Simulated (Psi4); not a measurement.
# SiH4Te (SMILES [SiH3][TeH]) at M06-2X/def2-TZVP (core potential), part 2 of 2

Psi4 1.11.

### Step 3. The doublet cation: a single-point energy at UM06-2X/def2-TZVP (core potential)

Input file input.json:

```json
{
  "schema_name": "qcschema_input",
  "schema_version": 1,
  "molecule": {
    "schema_name": "qcschema_molecule",
    "schema_version": 2,
    "symbols": ["Si", "Te", "H", "H", "H", "H"],
    "geometry": [-0.56049277, -0.50965914, -0.98209067, -0.200122, 1.51215884, 3.25977756, 0.72017463, -3.00371968, -1.04105012, -3.3147686, -0.84357374, -1.39064946, 0.50909222, 1.12930033, -2.99049159, 2.92548501, 1.59473988, 3.0573879],
    "molecular_charge": 1,
    "molecular_multiplicity": 2,
    "fix_symmetry": "c1",
    "fix_com": true,
    "fix_orientation": true
  },
  "driver": "energy",
  "model": {
    "method": "m06-2x",
    "basis": "def2-TZVP"
  },
  "keywords": {
    "reference": "uks",
    "puream": true,
    "e_convergence": 1e-09,
    "d_convergence": 1e-08,
    "scf_type": "pk",
    "dft_radial_points": 99,
    "dft_spherical_points": 590,
    "maxiter": 200
  }
}
```

Launch:

```console
$ psi4 --qcschema input.json -n 1 --memory 1600MB
```

stdout:

```text
Psi4 1.11 release

   => Loading Basis Set <=

    Name: DEF2-TZVP
    Role: ORBITAL
    Keyword: BASIS

    !!!  WARNING: ECP capability is in beta. Please check occupations closely.  !!!

         ---------------------------------------------------------
                                   SCF
                              UKS Reference
                        1 Threads,   1525 MiB Core
         ---------------------------------------------------------

  ==> Geometry <==

    Molecular point group: c1
    Full point group: C1

    Geometry (in Bohr), charge = 1, multiplicity = 2:

       Center              X                  Y                   Z               Mass
    ------------   -----------------  -----------------  -----------------  -----------------
         SI          -0.560492770000    -0.509659140000    -0.982090670000    27.976926534650
         TE          -0.200122000000     1.512158840000     3.259777560000   129.906222748000
         H            0.720174630000    -3.003719680000    -1.041050120000     1.007825032230
         H           -3.314768600000    -0.843573740000    -1.390649460000     1.007825032230
         H            0.509092220000     1.129300330000    -2.990491590000     1.007825032230
         H            2.925485010000     1.594739880000     3.057387900000     1.007825032230

  Running in c1 symmetry.

  Rotational constants: A =      1.40752  B =      0.03442  C =      0.03400 [cm^-1]
  Rotational constants: A =  42196.46797  B =   1031.81834  C =   1019.19045 [MHz]
  Nuclear repulsion =  109.024305385004126

  Charge       = 1
  Multiplicity = 2
  Electrons    = 41
  Nalpha       = 21
  Nbeta        = 20

  ==> Algorithm <==

  SCF Algorithm Type is PK.
  DIIS enabled.
  MOM disabled.
  Fractional occupation disabled.
  Guess Type is SAD.
  Energy threshold   = 1.00e-09
  Density threshold  = 1.00e-08
  Integral threshold = 1.00e-12

  ==> Primary Basis <==

  Basis Set: DEF2-TZVP
    Blend: DEF2-TZVP
    Number of shells: 45
    Number of basis functions: 111
    Number of Cartesian functions: 125
    Spherical Harmonics?: true
    Max angular momentum: 3

  Core potential: DEF2-TZVP
    Number of shells: 4
    Number of ECP primitives: 18
    Number of ECP core electrons: 28
    Max angular momentum: 3

  ==> DFT Potential <==

   => LibXC <=

    Version 7.1.2

   => Composite Functional: M06-2X <=

    Deriv               =              1
    GGA                 =           TRUE
    Meta                =           TRUE

    Exchange Hybrid     =           TRUE
    MP2 Hybrid          =          FALSE

   => Exchange Functionals <=

    1.0000   XC_HYB_MGGA_X_M06_2X

   => Exact (HF) Exchange <=

    0.5400               HF

   => Correlation Functionals <=

    1.0000   XC_MGGA_C_M06_2X

   => LibXC Density Thresholds  <==

    XC_MGGA_C_M06_2X:  1.00E-12
    XC_HYB_MGGA_X_M06_2X:  1.00E-15

   => Molecular Quadrature <=

    Radial Scheme          =       TREUTLER
    Pruning Scheme         =           NONE
    Nuclear Scheme         =       TREUTLER

    Blocking Scheme        =         OCTREE
    BS radius alpha        =              1
    Pruning alpha          =              1
    Radial Points          =             99
    Spherical Points       =            590
    Total Points           =         332370
    Total Blocks           =           2457
    Max Points             =            256
    Max Functions          =            110
    Weights Tolerance      =       1.00E-15

  ==> Integral Setup <==

  Using in-core PK algorithm.
   Calculation information:
      Number of atoms:                   6
      Number of AO shells:              45
      Number of primitives:             81
      Number of atomic orbitals:       125
      Number of basis functions:       111

      Integral cutoff                 1.00e-12
      Number of threads:                 1

  Performing in-core PK
  Using 38644872 doubles for integral storage.
  We computed 481376 shell quartets total.
  Whereas there are 536130 unique shell quartets.

  ==> DiskJK: Disk-Based J/K Matrices <==

    J tasked:                  Yes
    K tasked:                  Yes
    wK tasked:                  No
    Memory [MiB]:             1029
    Schwarz Cutoff:          1E-12

  Cached 5.3% of DFT collocation blocks in 0.104 [GiB].

  Minimum eigenvalue in the overlap matrix is 2.8439054923E-03.
  Reciprocal condition number of the overlap matrix is 5.6609723750E-04.
    Using symmetric orthogonalization.

  ==> Pre-Iterations <==

  SCF Guess: Superposition of Atomic Densities via on-the-fly atomic UHF (no occupation information).

   -------------------------
    Irrep   Nso     Nmo
   -------------------------
     A        111     111
   -------------------------
    Total     111     111
   -------------------------

  ==> Iterations <==

                        Total Energy        Delta E     RMS |[F,P]|

   @UKS iter SAD:  -557.73269719170219   -5.57733e+02   0.00000e+00
   @UKS iter   1:  -559.34365784274712   -1.61096e+00   5.85093e-03 ADIIS/DIIS
   @UKS iter   2:  -559.43807649768132   -9.44187e-02   4.30780e-03 ADIIS/DIIS
   @UKS iter   3:  -559.50829906128001   -7.02226e-02   3.02348e-04 ADIIS/DIIS
   @UKS iter   4:  -559.50931443388981   -1.01537e-03   1.41787e-04 ADIIS/DIIS
   @UKS iter   5:  -559.50953034994745   -2.15916e-04   5.42798e-05 DIIS
   @UKS iter   6:  -559.50957788084827   -4.75309e-05   1.98858e-05 DIIS
   @UKS iter   7:  -559.50958683471129   -8.95386e-06   7.66646e-06 DIIS
   @UKS iter   8:  -559.50958848289042   -1.64818e-06   2.51299e-06 DIIS
   @UKS iter   9:  -559.50958871437638   -2.31486e-07   8.17956e-07 DIIS
   @UKS iter  10:  -559.50958873410968   -1.97333e-08   5.04306e-07 DIIS
   @UKS iter  11:  -559.50958873823345   -4.12376e-09   1.97385e-07 DIIS
   @UKS iter  12:  -559.50958873957336   -1.33991e-09   7.03577e-08 DIIS
   @UKS iter  13:  -559.50958873979653   -2.23167e-10   2.71694e-08 DIIS
   @UKS iter  14:  -559.50958873984155   -4.50200e-11   1.43450e-08 DIIS
   @UKS iter  15:  -559.50958873985712   -1.55751e-11   7.18896e-09 DIIS
  Energy and wave function converged.

  ==> Post-Iterations <==

   Electrons on quadrature grid:
      Nalpha   =   21.0000003348 ; deviation = 3.348e-07
      Nbeta    =   20.0000002742 ; deviation = 2.742e-07
      Ntotal   =   41.0000006090 ; deviation = 6.090e-07

   @Spin Contamination Metric:   9.475620372E-03
   @S^2 Expected:                7.500000000E-01
   @S^2 Observed:                7.594756204E-01
   @S   Expected:                5.000000000E-01
   @S   Observed:                5.000000000E-01

    Orbital Energies [Eh]
    ---------------------

    Alpha Occupied:

       1A    -67.221127     2A     -6.794171     3A     -5.762628
       4A     -4.901122     5A     -4.893317     6A     -4.889115
       7A     -4.074247     8A     -4.071239     9A     -4.071176
      10A     -2.021797    11A     -2.018996    12A     -2.015627
      13A     -2.011151    14A     -2.008134    15A     -1.000655
      16A     -0.802582    17A     -0.666244    18A     -0.616579
      19A     -0.595335    20A     -0.588373    21A     -0.560685

    Alpha Virtual:

      22A     -0.212392    23A     -0.183038    24A     -0.128041
      25A     -0.126905    26A     -0.093640    27A     -0.032948
      28A     -0.032823    29A     -0.027508    30A     -0.012922
      31A     -0.009053    32A      0.003253    33A      0.023936
      34A      0.041750    35A      0.045757    36A      0.050512
      37A      0.150154    38A      0.161845    39A      0.173708
      40A      0.190515    41A      0.195863    42A      0.197074
      43A      0.237171    44A      0.273652    45A      0.332488
      46A      0.392909    47A      0.398247    48A      0.417647
      49A      0.551801    50A      0.577636    51A      0.578592
      52A      0.615084    53A      0.620264    54A      0.628880
      55A      0.700915    56A      0.748667    57A      0.760148
      58A      0.822877    59A      0.823628    60A      0.834832
      61A      0.871067    62A      0.888340    63A      0.889886
      64A      0.893795    65A      0.894771    66A      0.902870
      67A      1.035976    68A      1.066097    69A      1.122766
      70A      1.134307    71A      1.157064    72A      1.162832
      73A      1.167836    74A      1.170393    75A      1.219760
      76A      1.227342    77A      1.263472    78A      1.446307
      79A      1.504546    80A      1.647201    81A      1.697436
      82A      1.709888    83A      1.781809    84A      1.801620
      85A      1.802273    86A      1.858344    87A      1.925038
      88A      2.096474    89A      2.162186    90A      2.168556
      91A      2.420119    92A      2.490622    93A      2.640448
      94A      2.653676    95A      2.701658    96A      2.712628
      97A      2.731613    98A      2.752138    99A      2.791065
     100A      2.880658   101A      2.915609   102A      3.775051
     103A      6.044460   104A      6.050587   105A      6.197215
     106A     10.337078   107A     38.415565   108A     38.476180
     109A     38.539061   110A     40.587135   111A    103.781588

    Beta Occupied:

       1A    -67.221460     2A     -6.791631     3A     -5.762794
       4A     -4.892991     5A     -4.892896     6A     -4.888784
       7A     -4.074947     8A     -4.071430     9A     -4.071321
      10A     -2.013905    11A     -2.011568    12A     -2.010046
      13A     -2.008068    14A     -2.007170    15A     -0.943525
      16A     -0.796592    17A     -0.654634    18A     -0.601398
      19A     -0.593831    20A     -0.572416

    Beta Virtual:

      21A     -0.349372    22A     -0.206171    23A     -0.171273
      24A     -0.127649    25A     -0.121141    26A     -0.097489
      27A     -0.041888    28A     -0.039107    29A     -0.033629
      30A     -0.014942    31A     -0.014745    32A      0.003683
      33A      0.035899    34A      0.040954    35A      0.043071
      36A      0.051121    37A      0.146005    38A      0.162033
      39A      0.170217    40A      0.191022    41A      0.198795
      42A      0.200242    43A      0.236811    44A      0.277484
      45A      0.337633    46A      0.394618    47A      0.402256
      48A      0.424280    49A      0.575998    50A      0.592867
      51A      0.596968    52A      0.623070    53A      0.644679
      54A      0.648226    55A      0.708530    56A      0.749155
      57A      0.778795    58A      0.822233    59A      0.828020
      60A      0.841335    61A      0.870894    62A      0.887462
      63A      0.889391    64A      0.894836    65A      0.896385
      66A      0.906988    67A      1.035520    68A      1.073439
      69A      1.141816    70A      1.142786    71A      1.157208
      72A      1.160207    73A      1.169252    74A      1.181014
      75A      1.224239    76A      1.249479    77A      1.265226
      78A      1.456900    79A      1.509500    80A      1.646182
      81A      1.696910    82A      1.708639    83A      1.781612
      84A      1.801930    85A      1.801959    86A      1.857707
      87A      1.930547    88A      2.097195    89A      2.165639
      90A      2.168930    91A      2.423979    92A      2.495668
      93A      2.637660    94A      2.651559    95A      2.696066
      96A      2.706302    97A      2.726471    98A      2.747485
      99A      2.782159   100A      2.878647   101A      2.913509
     102A      3.773270   103A      6.041843   104A      6.048294
     105A      6.192789   106A     10.336046   107A     38.420644
     108A     38.476331   109A     38.539237   110A     40.587488
     111A    103.776714

    Final Occupation by Irrep:
              A
    DOCC [    20 ]
    SOCC [     1 ]
    NA   [    21 ]
    NB   [    20 ]

  @UKS Final Energy:  -559.50958873985712

   => Energetics <=

    Nuclear Repulsion Energy =            109.0243053850041264
    One-Electron Energy =               -1077.9900748141978966
    Two-Electron Energy =                 429.9702840350559541
    DFT Exchange-Correlation Energy =     -20.5141033457194162
    Empirical Dispersion Energy =           0.0000000000000000
    VV10 Nonlocal Energy =                  0.0000000000000000
    Total Energy =                       -559.5095887398572359

  UHF NO Occupations:
  HONO-2 :   19  A 1.9985918
  HONO-1 :   20  A 1.9977955
  HONO-0 :   21  A 1.0000000
  LUNO+0 :   22  A 0.0022045
  LUNO+1 :   23  A 0.0014082
  LUNO+2 :   24  A 0.0006643
  LUNO+3 :   25  A 0.0003021

Computation Completed

Properties will be evaluated at   0.000000,   0.000000,   0.000000 [a0]

Properties computed using the SCF density matrix

 Multipole Moments:

 ------------------------------------------------------------------------------------
     Multipole            Electronic (a.u.)      Nuclear  (a.u.)        Total (a.u.)
 ------------------------------------------------------------------------------------

 L = 1.  Multiply by 2.5417464519 to convert [e a0] to [Debye]
 Dipole X            :         11.7926946          -11.8098435           -0.0171489
 Dipole Y            :        -27.1728214           28.0333310            0.8605095
 Dipole Z            :        -60.2630563           62.1205888            1.8575325
 Magnitude           :                                                    2.0472415

 ------------------------------------------------------------------------------------

	total time  =         59 seconds =       0.98 minutes

    Psi4 run time: 0:00:59.41
```

The result, in JSON:

```text
{
 "driver": "energy",
 "model": {
  "method": "m06-2x",
  "basis": "def2-TZVP"
 },
 "success": true,
 "return_result": -559.5095887398571,
 "properties": {
  "calcinfo_nbasis": 111,
  "calcinfo_nmo": 111,
  "calcinfo_nalpha": 21,
  "calcinfo_nbeta": 20,
  "calcinfo_natom": 6,
  "nuclear_repulsion_energy": 109.02430538500413,
  "return_energy": -559.5095887398571,
  "scf_one_electron_energy": -1077.990074814198,
  "scf_two_electron_energy": 429.97028403505595,
  "scf_xc_energy": -20.514103345719416,
  "scf_dipole_moment": [-0.01714891013635622, 0.8605095442770505, 1.8575325145648804],
  "scf_total_energy": -559.5095887398571,
  "scf_iterations": 15
 }
}
```

Wall time 61 s (1 thread of Intel Xeon Platinum 8488C (Sapphire Rapids), shared host); peak memory 0.65 GiB.

### Step 4. Results

The summary covers parts 1 to 2.

At M06-2X/def2-TZVP (core potential):

| quantity | value |
| --- | --- |
| singlet SiH4Te: total energy | -559.82013 Eh |
| singlet SiH4Te: dipole moment | 0.72 D |
| singlet SiH4Te: HOMO energy | -7.61 eV |
| singlet SiH4Te: LUMO energy | 0.04 eV |
| singlet SiH4Te: HOMO–LUMO gap | 7.65 eV |
| singlet SiH4Te: largest force on an atom | 0.201 eV/Å |
| doublet cation: total energy | -559.50959 Eh |
| doublet cation: HOMO energy (highest over α and β) | -15.26 eV |
| doublet cation: LUMO energy (lowest over α and β) | -9.51 eV |
| doublet cation: ⟨S²⟩ | 0.759 |
| vertical ionisation energy (to the doublet cation) | 8.450 eV |

In words: Removing an electron at fixed nuclei costs 8.45 eV (815 kJ/mol). The negative HOMO energy of the first species, 7.61 eV, lies 0.84 eV below that difference. Mulliken charges (singlet SiH4Te) run from -0.21 on Te2 to +0.15 on Si1.
